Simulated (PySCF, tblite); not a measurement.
# CH₁₀Ge₂SSi: geometry, infrared bands and NMR shifts

Aim: predict the infrared bands and NMR shifts of CH₁₀Ge₂SSi (`[CH3][GeH2][S][GeH2][SiH3]`).

The runs use tblite 0.8.0 and PySCF 2.14.0, with density-fitted response routines of our own; the level of theory stands in each step. All values are computed, except where a source is named. Atoms are numbered from 0 throughout.

## Step 1: The molecule as given

15 atoms, charge 0, multiplicity 1; geometry from: force field or distance geometry start.

Bonds of the start (Å): C0–Ge1 1.93, Ge1–S2 2.22, S2–Ge3 2.19, Ge3–Si4 2.32, C0–H5 1.11, C0–H6 1.12, C0–H7 1.11, Ge1–H8 1.55, Ge1–H9 1.55, Ge3–H10 1.56, Ge3–H11 1.55, Si4–H12 1.46, Si4–H13 1.49, Si4–H14 1.49.

## Step 2: Optimising the geometry with GFN2-xTB

Job settings and geometry (Å):

```
{"job": {"kind": "relax", "xc": "GFN2-xTB", "basis": "xTB"}, "charge": 0, "multiplicity": 1}
C     -2.886500    -0.591800    -0.048500
Ge    -1.827500     0.985700    -0.411100
S     -0.039200     0.378200    -1.570800
Ge     1.371200    -0.865200    -0.454000
Si     3.274000     0.405800    -0.065800
H     -2.960500    -0.711300     1.051300
H     -3.914600    -0.479200    -0.481800
H     -2.362200    -1.456100    -0.504300
H     -1.452600     1.766200     0.871900
H     -2.706200     1.932200    -1.268100
H      1.822000    -2.047500    -1.366000
H      0.789300    -1.470100     0.848500
H      4.146500    -0.169800     0.950200
H      3.962400     0.570200    -1.380200
H      2.779400     1.760800     0.301300
```

The run is started by

```console
$ OMP_NUM_THREADS=1 python probes_run.py task.json out
```

The driver reads the jobs from task.json and runs them one after another.

Standard output:

```text
step      E/eV     max force
  0    -438.13243    1.084
  1    -438.22415    0.628
  2    -438.28865    0.535
  3    -438.30916    0.398
  4    -438.34797    0.532
  5    -438.36837    0.553
  6    -438.40261    0.674
  7    -438.42313    0.464
  8    -438.43387    0.210
  9    -438.43990    0.191
 10    -438.44582    0.184
 11    -438.45082    0.189
 12    -438.45550    0.183
 13    -438.45975    0.191
 14    -438.46375    0.168
 15    -438.46751    0.189
 16    -438.47076    0.223
 17    -438.47356    0.215
 18    -438.47634    0.177
 19    -438.47915    0.180
 20    -438.48188    0.189
 21    -438.48461    0.173
 22    -438.48750    0.167
 23    -438.49069    0.197
 24    -438.49432    0.226
 25    -438.49822    0.209
 26    -438.50165    0.145
 27    -438.50392    0.111
 28    -438.50527    0.088
 29    -438.50642    0.085
 30    -438.50780    0.081
 31    -438.50931    0.106
 32    -438.51055    0.097
 33    -438.51134    0.062
 34    -438.51186    0.058
 35    -438.51243    0.064
 36    -438.51320    0.083
 37    -438.51409    0.075
 38    -438.51492    0.070
 39    -438.51564    0.073
 40    -438.51630    0.065
 41    -438.51698    0.062
 42    -438.51761    0.072
 43    -438.51799    0.047
 44    -438.51814    0.028
 45    -438.51823    0.026
 46    -438.51834    0.038
 47    -438.51853    0.055
 48    -438.51878    0.057
 49    -438.51901    0.040
 50    -438.51914    0.025
 51    -438.51922    0.024
 52    -438.51933    0.033
 53    -438.51954    0.047
 54    -438.51987    0.067
 55    -438.52024    0.063
 56    -438.52051    0.037
 57    -438.52069    0.033
 58    -438.52088    0.039
 59    -438.52118    0.067
 60    -438.52165    0.085
 61    -438.52221    0.075
 62    -438.52267    0.058
 63    -438.52297    0.039
 64    -438.52323    0.043
 65    -438.52349    0.054
 66    -438.52371    0.045
 67    -438.52385    0.025
 68    -438.52393    0.023
 69    -438.52400    0.026
 70    -438.52411    0.034
 71    -438.52426    0.041
 72    -438.52441    0.032
 73    -438.52454    0.027
 74    -438.52467    0.027
 75    -438.52485    0.050
 76    -438.52517    0.080
 77    -438.52572    0.103
 78    -438.52644    0.094
 79    -438.52716    0.063
 80    -438.52771    0.065
 81    -438.52823    0.069
 82    -438.52811    0.152
 83    -438.52984    0.107
 84    -438.53138    0.103
 85    -438.53224    0.343
 86    -438.53540    0.113
 87    -438.53737    0.067
 88    -438.52699    0.587
 89    -438.53890    0.058
 90    -438.53980    0.061
 91    -438.53865    0.365
 92    -438.54183    0.071
 93    -438.54264    0.092
 94    -438.54450    0.261
 95    -438.54646    0.154
 96    -438.54854    0.075
 97    -438.55099    0.076
 98    -438.55209    0.149
 99    -438.55285    0.108
100    -438.55412    0.089
101    -438.55479    0.106
102    -438.55597    0.117
103    -438.55706    0.125
104    -438.55855    0.113
105    -438.55985    0.166
106    -438.56111    0.107
107    -438.56183    0.105
108    -438.56260    0.092
109    -438.56351    0.063
110    -438.56436    0.068
111    -438.56517    0.083
112    -438.56591    0.095
113    -438.56664    0.101
114    -438.56730    0.054
115    -438.56773    0.125
116    -438.56835    0.048
117    -438.56876    0.029
118    -438.56905    0.041
119    -438.56930    0.041
120    -438.56961    0.032
121    -438.56999    0.042
122    -438.57029    0.038
123    -438.57056    0.049
124    -438.57082    0.053
125    -438.57116    0.046
126    -438.57160    0.038
127    -438.57183    0.045
128    -438.57216    0.047
129    -438.57254    0.050
130    -438.57296    0.059
131    -438.57339    0.047
132    -438.57380    0.043
133    -438.57411    0.043
134    -438.57435    0.051
135    -438.57455    0.053
136    -438.57472    0.042
137    -438.57483    0.039
138    -438.57496    0.033
139    -438.57507    0.026
140    -438.57515    0.024
141    -438.57524    0.027
142    -438.57533    0.026
143    -438.57543    0.023
144    -438.57552    0.027
145    -438.57563    0.034
146    -438.57579    0.050
147    -438.57603    0.055
148    -438.57633    0.054
149    -438.57659    0.036
150    -438.57676    0.023
151    -438.57688    0.032
152    -438.57703    0.038
153    -438.57725    0.052
154    -438.57750    0.051
155    -438.57776    0.034
156    -438.57807    0.049
157    -438.57855    0.066
158    -438.57937    0.085
159    -438.58054    0.095
160    -438.58175    0.073
161    -438.58255    0.058
162    -438.58297    0.064
163    -438.58284    0.121
164    -438.58377    0.056
165    -438.58426    0.058
166    -438.58492    0.079
167    -438.58538    0.051
168    -438.58560    0.056
169    -438.58579    0.026
170    -438.58593    0.026
171    -438.58605    0.024
172    -438.58619    0.035
173    -438.58635    0.036
174    -438.58649    0.030
175    -438.58655    0.031
176    -438.58660    0.019
177    -438.58663    0.014
178    -438.58669    0.011
179    -438.58672    0.013
180    -438.58676    0.014
181    -438.58678    0.012
182    -438.58681    0.009
```

Along the way: (not every step is listed)

```
step  energy from step 0 (eV)  largest force (eV/Å)
   0                   0.0000                1.0836
   1                  -0.0917                0.6278
   2                  -0.1562                0.5346
   3                  -0.1767                0.3978
   4                  -0.2155                0.5325
   5                  -0.2359                0.5530
   6                  -0.2702                0.6735
   7                  -0.2907                0.4636
   8                  -0.3014                0.2104
  24                  -0.3619                0.2256
  40                  -0.3839                0.0653
  56                  -0.3881                0.0375
  72                  -0.3920                0.0323
  88                  -0.3946                0.5872
 104                  -0.4261                0.1126
 120                  -0.4372                0.0321
 136                  -0.4423                0.0416
 152                  -0.4446                0.0380
 168                  -0.4532                0.0559
 177                  -0.4542                0.0139
 178                  -0.4543                0.0112
 179                  -0.4543                0.0127
 180                  -0.4543                0.0142
 181                  -0.4543                0.0121
 182                  -0.4544                0.0094
```

Close pairs (by a distance rule), those that changed most:

```
   bond  before (Å)  after (Å)  change (Å)
 S2–Ge3       2.187      2.234      +0.047
 Ge1–H9       1.550      1.508      -0.042
Ge3–H10       1.560      1.519      -0.041
 C0–Ge1       1.934      1.972      +0.038
Ge3–Si4       2.321      2.359      +0.038
  C0–H6       1.121      1.088      -0.034
Si4–H13       1.493      1.461      -0.031
 Ge1–H8       1.548      1.519      -0.029
```

The final coordinates are the input of the step that follows.

## Step 3: Infrared spectrum with GFN2-xTB

Job settings and geometry (Å):

```
{"job": {"kind": "ir", "xc": "GFN2-xTB", "basis": "xTB"}, "charge": 0, "multiplicity": 1}
C     -2.546731    -0.430804     0.410682
Ge    -1.530815     0.940479    -0.578195
S     -0.317990     0.065462    -2.206306
Ge     1.278699    -0.965576    -1.032309
Si     2.755175     0.452526     0.139358
H     -3.151186     0.029941     1.186451
H     -3.203813    -0.965797    -0.271122
H     -1.877596    -1.151624     0.875117
H     -0.653909     1.742739     0.367294
H     -2.439580     1.924347    -1.271507
H      1.910762    -1.814399    -2.121531
H      0.581464    -2.030144    -0.183894
H      3.379458    -0.321048     1.211663
H      3.778881     0.948303    -0.778173
H      2.032766     1.583584     0.724905
```

Standard output:

```text
mode    cm-1     km/mol
  1     -35.2      0.04
  2       7.9      0.79
  3      57.1      0.93
  4      75.9      0.17
  5      98.3      1.78
  6     114.6      0.43
  7     143.2      5.09
  8     289.1     25.27
  9     325.9     15.15
 10     364.7     16.27
 11     383.7     44.46
 12     398.8     81.95
 13     464.3     18.36
 14     474.2      6.27
 15     575.5     39.55
 16     586.7      6.45
 17     613.2    133.24
 18     626.6    470.49
 19     657.9    267.28
 20     760.5    365.91
 21     763.8     96.87
 22     775.3    113.56
 23     794.4    418.02
 24     811.4    107.90
 25     826.8    196.84
 26     867.1    151.32
 27    1315.5     10.25
 28    1448.2      0.73
 29    1449.0      0.11
 30    1765.3    373.72
 31    1844.9    321.48
 32    1882.8    494.81
 33    1954.8    463.55
 34    2248.5    178.73
 35    2265.0    266.19
 36    2276.1    309.10
 37    3006.0     23.46
 38    3009.6     10.57
 39    3023.5     20.57
```

Which atoms move in the most intense modes:

```
cm⁻¹  km/mol                                   atoms
 627   470.5              H10 36 %, H8 32 %, H9 12 %
 760   365.9  H13 24 %, H14 23 %, H12 20 %, H10 11 %
 794   418.0      H5 33 %, H7 15 %, C0 13 %, H9 11 %
1765   373.7                      H11 87 %, H10 12 %
1845   321.5                        H8 88 %, H9 10 %
1883   494.8                      H10 86 %, H11 11 %
1955   463.6                        H9 88 %, H8 10 %
2276   309.1                      H13 82 %, H12 14 %
```

## Step 4: NMR shieldings: PBE0/pcSseg-1

The job, as its differences from that of step 3:

```diff
@@ -1,2 +1,2 @@
-{"job": {"kind": "ir", "xc": "GFN2-xTB", "basis": "xTB"}, "charge": 0, "multiplicity": 1}
+{"job": {"kind": "nmr", "xc": "PBE0", "basis": "pcSseg-1"}, "charge": 0, "multiplicity": 1}
 C     -2.546731    -0.430804     0.410682
```

Level: GIAO PBE0/pcSseg-1 NMR shielding, non-relativistic, gas phase.

Standard output:

```text
coarse grid: 57464 points
cycle   1  E = -4884.4249288481  dE = -1.265e+00  |g| = 1.245e+00  |ddm| = 3.643e+00
cycle   2  E = -4884.3548093505  dE =  7.012e-02  |g| = 1.311e+00  |ddm| = 1.427e+00
cycle   3  E = -4884.5378028775  dE = -1.830e-01  |g| = 1.333e-01  |ddm| = 9.800e-01
cycle   4  E = -4884.5410322547  dE = -3.229e-03  |g| = 4.525e-02  |ddm| = 1.943e-01
cycle   5  E = -4884.5416542840  dE = -6.220e-04  |g| = 7.051e-03  |ddm| = 6.675e-02
cycle   6  E = -4884.5416670891  dE = -1.281e-05  |g| = 2.233e-03  |ddm| = 9.596e-03
cycle   7  E = -4884.5416683605  dE = -1.271e-06  |g| = 3.452e-04  |ddm| = 2.351e-03
final grid: 114680 points
cycle   8  E = -4884.5416648045  dE = -5.010e-08  |g| = 3.768e-04  |ddm| = 1.761e-03
cycle   9  E = -4884.5416647981  dE =  6.436e-09  |g| = 4.371e-04  |ddm| = 8.089e-04
cycle  10  E = -4884.5416648346  dE = -3.646e-08  |g| = 2.033e-05  |ddm| = 3.904e-04
cycle  11  E = -4884.5416648347  dE = -1.255e-10  |g| = 6.327e-06  |ddm| = 3.493e-05
converged SCF energy = -4884.5416648347

GIAO shielding tensors (ppm)
atom      isotropic    diamagn.    paramagn.     s11        s22        s33       span
  0 C      188.147     251.774     -63.627    174.258    192.870    197.314     23.056
  1 Ge    1411.454    2757.424   -1345.970   1251.377   1432.943   1550.040    298.663
  2 S      824.541    1059.751    -235.210    779.338    824.157    870.129     90.791
  3 Ge    1510.687    2759.240   -1248.552   1350.155   1495.319   1686.588    336.433
  4 Si     462.987     879.820    -416.833    452.719    465.580    470.662     17.943
  5 H       31.481      29.205       2.275     26.027     27.430     40.986     14.959
  6 H       31.227      29.046       2.181     26.206     28.258     39.218     13.012
  7 H       30.764      32.689      -1.925     24.471     30.788     37.032     12.561
  8 H       26.783      30.843      -4.060     19.108     23.612     37.631     18.523
  9 H       26.950      29.248      -2.297     19.402     21.868     39.581     20.179
 10 H       26.838      29.483      -2.645     19.267     22.145     39.102     19.835
 11 H       26.763      31.088      -4.325     18.862     23.739     37.688     18.827
 12 H       28.190      28.265      -0.076     24.135     25.523     34.911     10.775
 13 H       28.106      28.080       0.026     24.144     25.528     34.646     10.502
 14 H       27.774      28.638      -0.864     22.747     28.146     32.429      9.683
```

It took 70 s on 1 thread of Arm Neoverse N1, shared host; peak memory 1 GiB.

Shifts follow as δ = σ(reference) − σ, with reference shieldings (ppm) from runs at the same level and on the same kind of geometry: 1H TMS 31.72, 13C TMS 186.9, 29Si TMS 349.2, 33S CS2 504, 73Ge GeMe4 1331. The references are single molecules in the gas phase. Atoms listed in one row are averaged.

```
        atoms                               environment  σ (ppm)  δ (ppm)
           C0                methyl carbon bonded to Ge    188.1     -1.2
     H10, H11   hydrogen on a germanium bonded to S, Si    26.80     4.92
       H8, H9    hydrogen on a germanium bonded to C, S    26.87     4.85
H12, H13, H14        hydrogen on a silicon bonded to Ge    28.02     3.69
   H5, H6, H7  hydrogen on a methyl carbon bonded to Ge    31.16     0.56
          Ge1             germanium bonded to C, S, 2 H     1411      -80
          Ge3            germanium bonded to S, Si, 2 H     1511     -180
           S2                     sulfur bonded to 2 Ge      825     -321
          Si4                 silicon bonded to Ge, 3 H    463.0   -113.8
```

Charges from the same density, by scheme (e):

```
atoms  Mulliken    IAO  Hirshfeld  ESP fit
   C0     -0.54  -0.68      -0.20    -0.45
  Ge1      0.29   0.58       0.32     0.46
   S2     -0.37  -0.39      -0.20    -0.35
  Ge3     -0.12   0.29       0.22     0.17
  Si4      0.41   0.32       0.23     0.16
```

Mayer bond orders: C0–Ge1 0.99, Ge1–S2 0.99, S2–Ge3 0.98, Ge3–Si4 0.86.

## Step 5: What came out

```
                                                              quantity                       value
                             strongest single infrared mode (GFN2-xTB)       1883 cm⁻¹, 495 km/mol
                                          zero-point energy (GFN2-xTB)               56.2 kcal/mol
                                13C shifts against TMS (PBE0/pcSseg-1)                    -1.2 ppm
1H shifts against TMS (PBE0/pcSseg-1, means over atoms taken as alike)  4.92, 4.85, 3.69, 0.56 ppm
                             73Ge shifts against GeMe4 (PBE0/pcSseg-1)               -80, -180 ppm
                                33S shifts against CS2 (PBE0/pcSseg-1)                    -321 ppm
                               29Si shifts against TMS (PBE0/pcSseg-1)                  -113.8 ppm
```

What this shows: Over 182 steps the energy fell by 0.454 eV; of the close pairs, S2–Ge3 changed most, 2.187 to 2.234 Å. The lowest mode is imaginary (35i cm⁻¹), so the xTB geometry is not a minimum. The strongest single mode, at 1883 cm⁻¹, moves mainly H10. Unscaled tight-binding wavenumbers are off by several per cent, some by more. Its intensities can rank the bands wrongly. At PBE0/pcSseg-1: The widest tensor belongs to Ge3: span 336 ppm, with a paramagnetic part of -1249 ppm. Spin-orbit coupling is left out, which matters for shieldings and couplings at and beside the heavy atoms.
